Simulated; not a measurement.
**ZrGa2S2: from a guess to a relaxed structure**

Where does this trial cell of ZrGa2S2 go when cell and atoms are let free?

Program: an electronic-structure code. Level of theory: DFT PBE, scalar-relativistic, plane waves, PAW. These are calculated values, not measurements.

## Step 1: The structure to begin with

Symmetry: P4/mmm, No. 123, tetragonal system. The conventional cell has a = 4.469 Å, b = 4.469 Å, c = 5.807 Å, α = 90.00°, β = 90.00°, γ = 90.00°. Zr (site symmetry 4/mmm) has 4 S at 2.23 Å as nearest neighbours. Around Ga (site symmetry 4mm) lie 1 Ga at 2.47 Å and 4 S at 2.55 Å. S (site symmetry mmm) has 2 Zr at 2.23 Å and 4 Ga at 2.55 Å as nearest neighbours.

Coordinates:

```cif
data_structure
_symmetry_space_group_name_H-M 'P4/mmm'
_symmetry_Int_Tables_number 123
_cell_length_a 4.4687
_cell_length_b 4.4687
_cell_length_c 5.8066
_cell_angle_alpha 90.000
_cell_angle_beta 90.000
_cell_angle_gamma 90.000
_cell_volume 115.95
loop_
_atom_site_label
_atom_site_type_symbol
_atom_site_symmetry_multiplicity
_atom_site_Wyckoff_symbol
_atom_site_fract_x
_atom_site_fract_y
_atom_site_fract_z
_atom_site_occupancy
Zr1 Zr 1 a 0.00000 0.00000 0.00000 1
Ga1 Ga 2 h 0.50000 0.50000 0.21312 1
S1 S 2 f 0.50000 0.00000 0.00000 1
```

The cell is invented: random cell by space group and Wyckoff sites (P4/mmm, No. 123). Its size is a rough estimate.

## Step 2: Probe: one point on a coarse mesh

Input file input.yaml:

```yaml
crystal:
  lattice:
    - [4.46870961, 0.0, 0.0]
    - [0.0, 4.46870961, 0.0]
    - [0.0, 0.0, 5.80658138]
  atoms:
    - { symbol: Zr, position: [0.0, 0.0, 0.0] }
    - { symbol: Ga, position: [0.5, 0.5, 0.21311518] }
    - { symbol: Ga, position: [0.5, 0.5, 0.78688482] }
    - { symbol: S, position: [0.5, 0.0, 0.0] }
    - { symbol: S, position: [0.0, 0.5, 0.0] }
basis:
  ecutwfc: 420
kpoints:
  mp_grid: { grid: [4, 4, 4] }
hamiltonian:
  xc: pbe
scf:
  occupations: { method: gaussian, width: 0.1 }
  lower_state_search: "off"
output:
  forces: true
  stress: true
  eigenvalues: true
```

The run is started by

```
$ dft run input.yaml --threads 1 --pin off --max-ram 2560MiB --backend cpu --events-out ev --progress --plain --runs-dir out
```

What it wrote (excerpt; [...] marks lines left out):

```text
[...]
SCF converged after 9 iterations
Free energy (F): -13551.766705 eV
[...]
E sigma→0 (E₀):  -13551.755682 eV
Entropy (-TS):   -0.022047 eV (-4.409 meV/atom)
Fermi energy:    7.961725 eV
[...]
--- Forces (eV/Å), atoms counted from 1 ---
  atom   1  Zr    -0.00000000    -0.00000000     0.00000000
  atom   2  Ga     0.00000000     0.00000000     3.21424869
  atom   3  Ga     0.00000000     0.00000000    -3.21424869
  atom   4  S     -0.00000000     0.00000000     0.00000000
  atom   5  S      0.00000000     0.00000000     0.00000000
[...]
--- Stress (GPa, compression-positive) ---
       39.011508       0.000000       0.000000
        0.000000      39.011508       0.000000
        0.000000       0.000000       7.436618
  P = ⅓ Tr σ = 28.4865 GPa (284.865 kbar)
--- Band table (eV; the first three rows and the last of 18) ---
[...]
```

Wall time 3.6 s (1 thread of Arm Neoverse V2, shared host); peak memory 0.38 GiB.

From the probe: pressure 28.5 GPa, largest force 3.21 eV/Å, gap on this mesh none (metal). A guess like this is first relaxed loosely on the coarse mesh.

## Step 3: A loose first relaxation

Edit input.yaml of step 2 so:

```diff
@@ -24 +24,6 @@
   eigenvalues: true
+relax:
+  adjacent_minimum: "off"
+  f_tol: 0.04
+  max_steps: 70
+  cell: { stress_tol: 0.4 }
```

The run is started by

```
$ dft run input.yaml --threads 1 --pin off --max-ram 2560MiB --backend cpu --events-out ev --progress --plain --runs-dir out
```

What it wrote:

```text
Warning: RAYON_NUM_THREADS=1 ignored (pool sized by the plan → 1); use --threads N
Engine: dft, aarch64-unknown-linux-gnu
Pseudopotentials: kind: paw
Pseudopotential: Zr, paw, valence charge 12, recommended cutoff 420 eV (normal), Zr.paw
Pseudopotential: Ga, paw, valence charge 13, recommended cutoff 420 eV (normal), Ga.paw
Pseudopotential: S, paw, valence charge 6, recommended cutoff 420 eV (normal), S.paw
Functional definition: PBE
  parameter kappa = 0.804
  parameter beta = 0.06672455060314922
  exchange = pbe_x(kappa = kappa, mu = beta*pi^2/3)
  correlation = pbe_c(beta = beta)
Crystal: 5 atoms, lattice volume = 115.954 Å³
Basis set: ecut = 420 eV, 2307 PW (Γ), exchange–correlation on 60×60×80 points (8 copies of the dense FFT grid, shifted against one another)
Bands: 30, of which v1, the nominal top of the filled ones, is band 25 counted from 1 (24 counted from 0)
Symmetry: 16 space group operations
Space group: P4/mmm (ITA 123), of the structure as read, at distance tolerance 4.9e-5 Å
k-points: 18 of 64
Non-local potential: Zr, projectors of the file, l = 0: 3, l = 1: 2, l = 2: 2, l = 3: 2
Non-local potential: Ga, projectors of the file, l = 0: 2, l = 1: 2, l = 2: 3, l = 3: 1
Non-local potential: S, projectors of the file, l = 0: 2, l = 1: 2, l = 2: 2
PAW form: soft (Blöchl's): semilocal exchange-correlation on the pseudo side does not see the compensation charge
PAW one-centre angular grid: Zr, 590 points (default); XC on 64 Gauss nodes
PAW one-centre angular grid: Ga, 590 points (default); XC on 64 Gauss nodes
PAW one-centre angular grid: S, 110 points (default); XC on 64 Gauss nodes
Initial density: superposition of atomic densities (neutral atoms: chi_scale 0, normalization atom), corrected by the library's trained network
Initial wavefunctions: pseudopotential atomic-orbital guess
Functional: x = pbe(κ = 0.804, μ = 0.2195149727645171), c = pbe(β = 0.06672455060314922)
SCF iter   1: F=—  HF=-13551.770477 eV  |F-HF|=—  |Δ(HF+E_count)|=         —  Δρ=6.53e-3  dr2=4.50e-2  ethr=1.77e-3  ⟨swp⟩=5.6  Hψ=2444  notcnv=0
preconditioner: auto → LDOS  [metal: Δε(μ)=0.043 eV  Ē_g=12.168 eV  σ=0.100 eV  W_gap=0.24  n_scr=28 (ndim 8)  ℏωp=22.3 eV  f_vac=0.167  D(μ)=4.53/eV (n_scr^D=36)  β→1.0]
SCF iter   2: F=—  HF=-13551.768243 eV  |F-HF|=—  |Δ(HF+E_count)|=   2.23e-3  Δρ=2.87e-3  dr2=2.12e-2  ethr=9.00e-5  ⟨swp⟩=2.2  Hψ=1117  notcnv=0  defer=9
SCF iter   3: F=—  HF=-13551.766494 eV  |F-HF|=—  |Δ(HF+E_count)|=   1.75e-3  Δρ=1.23e-3  dr2=4.50e-3  ethr=4.23e-5  ⟨swp⟩=2.3  Hψ=947  notcnv=0  defer=9
SCF iter   4: F=—  HF=-13551.766525 eV  |F-HF|=—  |Δ(HF+E_count)|=   3.09e-5  Δρ=6.82e-4  dr2=6.01e-4  ethr=9.00e-6  ⟨swp⟩=2.0  Hψ=875  notcnv=0  defer=9
SCF iter   5: F=—  HF=-13551.766699 eV  |F-HF|=—  |Δ(HF+E_count)|=   1.74e-4  Δρ=4.05e-4  dr2=3.35e-4  ethr=1.20e-6  ⟨swp⟩=2.0  Hψ=910  notcnv=0  defer=9
SCF iter   6: F=—  HF=-13551.766609 eV  |F-HF|=—  |Δ(HF+E_count)|=   8.96e-5  Δρ=8.87e-5  dr2=1.62e-5  ethr=6.71e-7  ⟨swp⟩=2.0  Hψ=903  notcnv=0  defer=9
SCF iter   7: F=—  HF=-13551.766704 eV  |F-HF|=—  |Δ(HF+E_count)|=   9.49e-5  Δρ=3.07e-5  dr2=1.03e-6  ethr=3.23e-8  ⟨swp⟩=2.1  Hψ=716  notcnv=0  defer=9
SCF iter   8: F=—  HF=-13551.766705 eV  |F-HF|=—  |Δ(HF+E_count)|=   8.14e-7  Δρ=9.22e-6  dr2=1.78e-7  ethr=2.05e-9  ⟨swp⟩=2.0  Hψ=933  notcnv=0  defer=9
SCF iter   9: F=-13551.766705 eV  HF=-13551.766705 eV  |F-HF|=6.45e-9  |Δ(HF+E_count)|=   6.11e-8  Δρ=2.44e-6  dr2=1.69e-8  ethr=2.00e-10  ⟨swp⟩=7.4  Hψ=2218  notcnv=0
SCF 1 converged in 9 iterations: F = -13551.766705 eV  dr2 = 1.69e-8
relax step   1: F+E_penalty+E_count = -13551.76670524 eV  Δ(F+E_penalty+E_count) = +0.000e0 eV  max|allowed force component| = 3.214e0 eV/Å  Δτ_max = 0.0000 Å  P = +28.487 GPa  Ω = 115.954 Å³  (9 SCF iters, dr2 threshold 1.00e-7 eV, accepted)
Crystal: 5 atoms, lattice volume = 127.548 Å³
Basis set: ecut = 420 eV, 2507 PW (Γ), exchange–correlation on 60×60×80 points (8 copies of the dense FFT grid, shifted against one another)
Initial density: handed on by an earlier stage of this run
Initial wavefunctions: those handed on with the density
iter 1 solved again at ethr=8.33e-4 eV; its pass at ethr=3.10e-3 eV (dr2=4.16e-1 eV) is discarded
SCF iter   1: F=—  HF=-13554.265568 eV  |F-HF|=—  |Δ(HF+E_count)|=         —  Δρ=1.03e-2  dr2=4.19e-1  ethr=8.33e-4  ⟨swp⟩=1.1  Hψ=3089  notcnv=0
preconditioner: auto → LDOS  [metal: Δε(μ)=0.080 eV  Ē_g=11.901 eV  σ=0.100 eV  W_gap=0.39  n_scr=28 (ndim 8)  ℏωp=21.3 eV  f_vac=0.174  D(μ)=3.73/eV (n_scr^D=28)  β→1.0]
SCF iter   2: F=—  HF=-13554.207754 eV  |F-HF|=—  |Δ(HF+E_count)|=   5.78e-2  Δρ=1.05e-2  dr2=2.83e-1  ethr=8.33e-4  ⟨swp⟩=3.1  Hψ=1200  notcnv=0  defer=3
SCF iter   3: F=—  HF=-13554.172481 eV  |F-HF|=—  |Δ(HF+E_count)|=   3.53e-2  Δρ=1.48e-3  dr2=7.96e-3  ethr=5.66e-4  ⟨swp⟩=2.1  Hψ=889  notcnv=0  defer=8
SCF iter   4: F=—  HF=-13554.172767 eV  |F-HF|=—  |Δ(HF+E_count)|=   2.86e-4  Δρ=6.43e-4  dr2=1.29e-3  ethr=1.59e-5  ⟨swp⟩=2.9  Hψ=958  notcnv=0  defer=8
SCF iter   5: F=—  HF=-13554.173359 eV  |F-HF|=—  |Δ(HF+E_count)|=   5.92e-4  Δρ=4.89e-4  dr2=2.92e-4  ethr=2.57e-6  ⟨swp⟩=2.0  Hψ=915  notcnv=0  defer=8
SCF iter   6: F=—  HF=-13554.173240 eV  |F-HF|=—  |Δ(HF+E_count)|=   1.19e-4  Δρ=1.52e-4  dr2=3.48e-5  ethr=5.84e-7  ⟨swp⟩=2.0  Hψ=908  notcnv=0  defer=8
SCF iter   7: F=—  HF=-13554.173291 eV  |F-HF|=—  |Δ(HF+E_count)|=   5.05e-5  Δρ=5.75e-5  dr2=9.69e-6  ethr=6.97e-8  ⟨swp⟩=2.0  Hψ=939  notcnv=0  defer=8
SCF iter   8: F=—  HF=-13554.173293 eV  |F-HF|=—  |Δ(HF+E_count)|=   2.30e-6  Δρ=1.71e-5  dr2=1.02e-6  ethr=1.94e-8  ⟨swp⟩=2.0  Hψ=674  notcnv=0  defer=8
SCF iter   9: F=-13554.173293 eV  HF=-13554.173293 eV  |F-HF|=1.02e-8  |Δ(HF+E_count)|=   2.29e-7  Δρ=7.33e-6  dr2=1.31e-7  ethr=1.00e-9  ⟨swp⟩=7.9  Hψ=2369  notcnv=0
the search or the solves at the SCF's close seem to have found levels that the self-consistency loop had missed (the run counts 1). By its estimate they hold under 1e-12 electrons; where the run keeps them, the occupations were computed again with them
SCF 2 converged in 9 iterations: F = -13554.173293 eV  dr2 = 1.31e-7
relax step   2: F+E_penalty+E_count = -13554.17329313 eV  Δ(F+E_penalty+E_count) = -2.407e0 eV  max|allowed force component| = 1.685e0 eV/Å  Δτ_max = 0.0786 Å  P = +13.365 GPa  Ω = 127.548 Å³  energy of the carried Pulay correction = -2.633e-3 eV  (9 SCF iters, dr2 threshold 5.00e-7 eV, accepted)
Crystal: 5 atoms, lattice volume = 135.922 Å³
Basis set: ecut = 420 eV, 2663 PW (Γ), exchange–correlation on 60×60×80 points (8 copies of the dense FFT grid, shifted against one another)
iter 1 solved again at ethr=3.17e-4 eV; its pass at ethr=3.10e-3 eV (dr2=1.59e-1 eV) is discarded
SCF iter   1: F=—  HF=-13555.268149 eV  |F-HF|=—  |Δ(HF+E_count)|=         —  Δρ=7.72e-3  dr2=1.58e-1  ethr=3.17e-4  ⟨swp⟩=1.6  Hψ=3409  notcnv=0
preconditioner: auto → LDOS  [insulator: Δε(μ)=0.109 eV  Ē_g=11.496 eV  σ=0.100 eV  W_gap=0.56  n_scr=28 (ndim 8)  ℏωp=20.6 eV  f_vac=0.152  D(μ)=4.87/eV (n_scr^D=28)  ε∞_Penn≈4.2  β→1.0]
SCF iter   2: F=—  HF=-13555.235738 eV  |F-HF|=—  |Δ(HF+E_count)|=   3.24e-2  Δρ=4.47e-3  dr2=4.44e-2  ethr=3.17e-4  ⟨swp⟩=2.3  Hψ=1116  notcnv=0
SCF iter   3: F=—  HF=-13555.232778 eV  |F-HF|=—  |Δ(HF+E_count)|=   2.96e-3  Δρ=1.05e-3  dr2=2.64e-3  ethr=8.87e-5  ⟨swp⟩=2.0  Hψ=1177  notcnv=0  defer=11
SCF iter   4: F=—  HF=-13555.233394 eV  |F-HF|=—  |Δ(HF+E_count)|=   6.15e-4  Δρ=3.37e-4  dr2=4.20e-4  ethr=5.29e-6  ⟨swp⟩=2.8  Hψ=982  notcnv=0  defer=11
SCF iter   5: F=—  HF=-13555.234143 eV  |F-HF|=—  |Δ(HF+E_count)|=   7.49e-4  Δρ=1.91e-4  dr2=6.43e-5  ethr=8.41e-7  ⟨swp⟩=2.0  Hψ=917  notcnv=0  defer=11
SCF iter   6: F=—  HF=-13555.234243 eV  |F-HF|=—  |Δ(HF+E_count)|=   1.00e-4  Δρ=1.07e-4  dr2=1.49e-5  ethr=1.29e-7  ⟨swp⟩=2.7  Hψ=1119  notcnv=0  defer=11
SCF iter   7: F=—  HF=-13555.234258 eV  |F-HF|=—  |Δ(HF+E_count)|=   1.44e-5  Δρ=3.52e-5  dr2=2.37e-6  ethr=2.98e-8  ⟨swp⟩=2.1  Hψ=928  notcnv=0  defer=11
SCF iter   8: F=—  HF=-13555.234263 eV  |F-HF|=—  |Δ(HF+E_count)|=   5.11e-6  Δρ=1.41e-5  dr2=5.56e-7  ethr=1.00e-9  ⟨swp⟩=8.4  Hψ=2807  notcnv=0
SCF iter   9: F=-13555.234263 eV  HF=-13555.234263 eV  |F-HF|=5.42e-8  |Δ(HF+E_count)|=   3.76e-7  Δρ=6.16e-6  dr2=1.60e-7  ethr=1.00e-9  ⟨swp⟩=5.6  Hψ=2201  notcnv=0
SCF 3 converged in 9 iterations: F = -13555.234263 eV  dr2 = 1.60e-7
relax step   3: F+E_penalty+E_count = -13555.23426301 eV  Δ(F+E_penalty+E_count) = -1.061e0 eV  max|allowed force component| = 4.554e-1 eV/Å  Δτ_max = 0.1204 Å  P = +3.915 GPa  Ω = 135.922 Å³  energy of the carried Pulay correction = -4.385e-3 eV  (9 SCF iters, dr2 threshold 5.00e-7 eV, accepted)
[... 13 lines left out ...]
relax step   4: F+E_penalty+E_count = -13555.37705032 eV  Δ(F+E_penalty+E_count) = -1.428e-1 eV  max|allowed force component| = 1.938e-1 eV/Å  Δτ_max = 0.0501 Å  P = +0.851 GPa  Ω = 138.232 Å³  energy of the carried Pulay correction = -4.848e-3 eV  (8 SCF iters, dr2 threshold 5.00e-7 eV, accepted)
[... 12 lines left out ...]
relax step   5: F+E_penalty+E_count = -13555.39325939 eV  Δ(F+E_penalty+E_count) = -1.621e-2 eV  max|allowed force component| = 8.256e-2 eV/Å  Δτ_max = 0.0346 Å  P = -0.008 GPa  Ω = 138.923 Å³  energy of the carried Pulay correction = -4.985e-3 eV  (7 SCF iters, dr2 threshold 5.00e-7 eV, accepted)
[... 11 lines left out ...]
relax step   6: F+E_penalty+E_count = -13555.39441142 eV  Δ(F+E_penalty+E_count) = -1.152e-3 eV  max|allowed force component| = 4.011e-3 eV/Å  Δτ_max = 0.0062 Å  P = -0.019 GPa  Ω = 138.329 Å³  energy of the carried Pulay correction = -4.867e-3 eV  (6 SCF iters, dr2 threshold 4.26e-7 eV, accepted)
Basis set: ecut = 420 eV, 2639 PW (Γ), exchange–correlation on 72×72×80 points (8 copies of the dense FFT grid, shifted against one another)
Initial wavefunctions: pseudopotential atomic-orbital guess (no wavefunctions were taken with the density)
iter 1 solved again at ethr=1.12e-6 eV; its pass at ethr=3.10e-3 eV (dr2=5.62e-4 eV) is discarded
SCF iter   1: F=—  HF=-13555.353206 eV  |F-HF|=—  |Δ(HF+E_count)|=         —  Δρ=1.85e-3  dr2=5.73e-4  ethr=1.12e-6  ⟨swp⟩=2.6  Hψ=3436  notcnv=0
preconditioner: auto → LDOS  [metal: Δε(μ)=0.075 eV  Ē_g=11.302 eV  σ=0.100 eV  W_gap=0.40  n_scr=26 (ndim 8)  ℏωp=20.5 eV  f_vac=0.119  D(μ)=5.41/eV (n_scr^D=40)  β→1.0]
SCF iter   2: F=—  HF=-13555.411985 eV  |F-HF|=—  |Δ(HF+E_count)|=   5.88e-2  Δρ=5.11e-4  dr2=4.69e-4  ethr=1.12e-6  ⟨swp⟩=2.7  Hψ=945  notcnv=0
SCF iter   3: F=—  HF=-13555.411305 eV  |F-HF|=—  |Δ(HF+E_count)|=   6.81e-4  Δρ=2.25e-4  dr2=6.44e-5  ethr=9.39e-7  ⟨swp⟩=2.0  Hψ=920  notcnv=0
SCF iter   4: F=—  HF=-13555.411836 eV  |F-HF|=—  |Δ(HF+E_count)|=   5.32e-4  Δρ=1.21e-4  dr2=1.77e-5  ethr=1.29e-7  ⟨swp⟩=2.0  Hψ=920  notcnv=0
SCF iter   5: F=—  HF=-13555.411979 eV  |F-HF|=—  |Δ(HF+E_count)|=   1.43e-4  Δρ=3.40e-5  dr2=4.61e-6  ethr=3.54e-8  ⟨swp⟩=2.0  Hψ=900  notcnv=0
SCF iter   6: F=—  HF=-13555.411988 eV  |F-HF|=—  |Δ(HF+E_count)|=   8.83e-6  Δρ=1.53e-5  dr2=8.18e-7  ethr=9.23e-9  ⟨swp⟩=2.0  Hψ=683  notcnv=0
SCF iter   7: F=—  HF=-13555.411989 eV  |F-HF|=—  |Δ(HF+E_count)|=   6.63e-7  Δρ=7.73e-6  dr2=2.20e-7  ethr=1.64e-9  ⟨swp⟩=2.0  Hψ=661  notcnv=0
SCF iter   8: F=—  HF=-13555.411989 eV  |F-HF|=—  |Δ(HF+E_count)|=   7.41e-8  Δρ=3.59e-6  dr2=5.33e-8  ethr=4.41e-10  ⟨swp⟩=2.0  Hψ=687  notcnv=0
SCF iter   9: F=—  HF=-13555.411989 eV  |F-HF|=—  |Δ(HF+E_count)|=   4.56e-9  Δρ=1.72e-6  dr2=6.46e-9  ethr=1.07e-10  ⟨swp⟩=2.0  Hψ=705  notcnv=0
SCF iter  10: F=-13555.411989 eV  HF=-13555.411989 eV  |F-HF|=2.66e-9  |Δ(HF+E_count)|=  6.48e-10  Δρ=7.03e-7  dr2=1.03e-9  ethr=6.40e-12  ⟨swp⟩=4.1  Hψ=1730  notcnv=0
SCF 7 converged in 10 iterations: F = -13555.411989 eV  dr2 = 1.03e-9
relax step   7: F+E_penalty+E_count = -13555.41198887 eV  Δ(F+E_penalty+E_count) = -1.758e-2 eV  max|allowed force component| = 2.595e-3 eV/Å  Δτ_max = 0.0000 Å  P = +0.190 GPa  Ω = 138.329 Å³  stress off target by 3.03e-1 GPa  SCF on the basis re-selected at this cell (its energy is not comparable with the rows above)  (10 SCF iters)
basis re-selected at this cell: Δ(F+E_penalty+E_count) = -1.758e-2 eV, ΔP = +0.209 GPa vs the last step (what re-selecting the basis moved, of the pressure what is left beyond the Pulay correction that the steps carried, after the strain that the cell walked since its last selection, with what the two solves' SCF thresholds leave and, on support functions, any second-order correction that the steps lacked; it is no measure of the basis error at this ecutwfc). The dense FFT grid was sized anew with the basis: this SCF ran on 36×36×40 points, the steps before it on 30×30×40, so part of this shift can come from that change (see relax.cell in the input reference). This SCF's stress stands 3.03e-1 GPa from its target on what of the cell is left free (relax.cell.stress_tol is 4.00e-1 GPa) and its largest allowed force component is 2.59e-3 eV/Å (relax.f_tol is 4.00e-2 eV/Å): within both
SCF converged after 10 iterations
Free energy (F): -13555.411989 eV
Harris-Foulkes:  -13555.411989 eV  (|F-HF|=2.66e-9)
Internal energy: -13555.385083 eV  (E = F + TS)
E sigma→0 (E₀):  -13555.398536 eV
Entropy (-TS):   -0.026906 eV (-5.381 meV/atom)
Fermi energy:    6.163562 eV
--- Per-component energies (eV) ---
  E_band       = -376.883521
  E_kinetic    = 772.867173
  E_local      = -6168.876936  (includes V_loc(G=0)·N_el)
  E_nonlocal   = 978.512020
  E_hartree    = 2706.831583
  E_xc         = -493.477050
  E_vxc        = -479.927950  (∫ρ·V_xc dr)
  E_paw        = -8120.771386  (= ΣΔE_a)
  E_vpaw       = -893.120794  (= ΣTr[D̂ρ^β])
  E_aug_tail   = -0.000197  (compensation charges beyond the density's cutoff)
  E_ewald      = -3230.470291
  E_smearing   = -0.026906  (= −TS)
  E_closure    = -0.000000  (closes the sum)
  Σ components = -13555.411989   (vs F -13555.411989, Δ=0.00e0)
--- Forces (eV/Å), atoms counted from 1 ---
  atom   1  Zr    -0.00000000     0.00000000     0.00000000
  atom   2  Ga     0.00000000     0.00000000     0.00259491
  atom   3  Ga     0.00000000     0.00000000    -0.00259491
  atom   4  S     -0.00000000     0.00000000     0.00000000
  atom   5  S      0.00000000     0.00000000     0.00000000
  max |Σ_I F_I| component: 3.16e-30 eV/Å
--- Stress (GPa, compression-positive) ---
        0.303091       0.000000       0.000000
        0.000000       0.303091       0.000000
        0.000000       0.000000      -0.037336
  P = ⅓ Tr σ = 0.1896 GPa (1.896 kbar)
--- Band table (eV; the first three rows and the last of 18) ---
  k-point 0: bands = ["-43.7683", "-21.8461", "-21.8461", "-21.7827", "-8.9123", "-8.7873", "-8.7757", "-8.7757", "-8.7123", "-8.6938", "-8.6848", "-8.5740", "-8.5740", "-8.4720", "-7.9031", "-6.8121", "0.0641", "1.1889", "1.2913", "1.2913", "3.5771", "3.6641", "3.6641", "4.6115", "5.6811", "6.1337", "6.1337", "6.3869", "6.6517", "7.8895"]
  k-point 1: bands = ["-43.7683", "-21.8461", "-21.8461", "-21.7830", "-8.8465", "-8.7809", "-8.7473", "-8.7473", "-8.7083", "-8.6998", "-8.6888", "-8.6044", "-8.6044", "-8.5360", "-7.8851", "-6.8099", "-0.2582", "1.3456", "1.3456", "1.3824", "3.5000", "3.6763", "3.6763", "4.4187", "5.6902", "5.9108", "5.9108", "6.2287", "7.8977", "8.0794"]
  k-point 2: bands = ["-43.7683", "-21.8461", "-21.8461", "-21.7834", "-8.7733", "-8.7070", "-8.6997", "-8.6974", "-8.6940", "-8.6864", "-8.6835", "-8.6835", "-8.6701", "-8.6701", "-7.8671", "-6.8076", "-0.5142", "1.4028", "1.4028", "1.5450", "3.4262", "3.6894", "3.6894", "4.0921", "5.6943", "5.6943", "5.6994", "6.8794", "7.9048", "8.3766"]
  k-point 17: bands = ["-43.7678", "-21.8664", "-21.8664", "-21.7824", "-8.7232", "-8.7232", "-8.7093", "-8.7026", "-8.7003", "-8.6986", "-8.6917", "-8.6826", "-8.6708", "-8.6708", "-6.7694", "-6.7694", "-1.9870", "0.3060", "0.4692", "1.2351", "1.9058", "1.9058", "4.2743", "5.7043", "7.1043", "7.7334", "8.2614", "8.2614", "8.5091", "8.5091"]
--- Relaxed structure (6 steps of the walk, 6 accepted, 1 SCFs on fresh bases) ---
  F+E_penalty+E_count = -13555.41198887 eV   max|allowed force component| = 2.595e-3 eV/Å   (the final SCF, on the basis selected at the relaxed cell)
  cell:  # Å, volume = 138.3289 Å³
    - [5.05534879011613, 3.1989371421373956e-33, 0.0]
    - [3.1989371421373956e-33, 5.05534879011613, 0.0]
    - [0.0, 0.0, 5.412659573241262]
  atoms:
    - { symbol: Zr, position: [-3.905767356632807e-36, -1.3804867381202164e-36, 0.0] }
    - { symbol: Ga, position: [0.5, 0.5, 0.2511176722149105] }
    - { symbol: Ga, position: [0.5, 0.5, 0.7488823277850897] }
    - { symbol: S, position: [0.5, 9.764418391581265e-37, 0.0] }
    - { symbol: S, position: [1.3468163298728208e-37, 0.5, 0.0] }
```

It took 30 s on 1 thread of Arm Neoverse V2, shared host; peak memory 0.42 GiB.

Step by step:

```
step  E - E(step 1) (eV/cell)  largest force component (eV/Å)  pressure (GPa)  volume (Å³)
   1                   0.0000                          3.2142           28.49       115.95
   2                  -2.4066                          1.6851           13.36       127.55
   3                  -3.4676                          0.4554            3.91       135.92
   4                  -3.6103                          0.1938            0.85       138.23
   5                  -3.6266                          0.0826           -0.01       138.92
   6                  -3.6277                          0.0040           -0.02       138.33
   7                  -3.6453                          0.0026            0.19       138.33
```

Step 1 is the start. Step 7 repeats the geometry before it on a plane-wave basis chosen anew for that cell, so its energy need not be comparable with the rows above.

|  | before | after | change |
| --- | --- | --- | --- |
| a (Å) | 4.469 | 5.055 | +13.1 % |
| b (Å) | 4.469 | 5.055 | +13.1 % |
| c (Å) | 5.807 | 5.413 | -6.8 % |
| volume (Å³/atom) | 23.19 | 27.67 | +19.3 % |
| shortest distance (Å) | 2.234 | 2.528 | +13.1 % |
| space group (0.01 Å) | P4/mmm | P4/mmm | same |

Forces and stress were held to the start's 16 operations: a distortion of lower symmetry was not tested.

(Continued in part 2 of 2.)
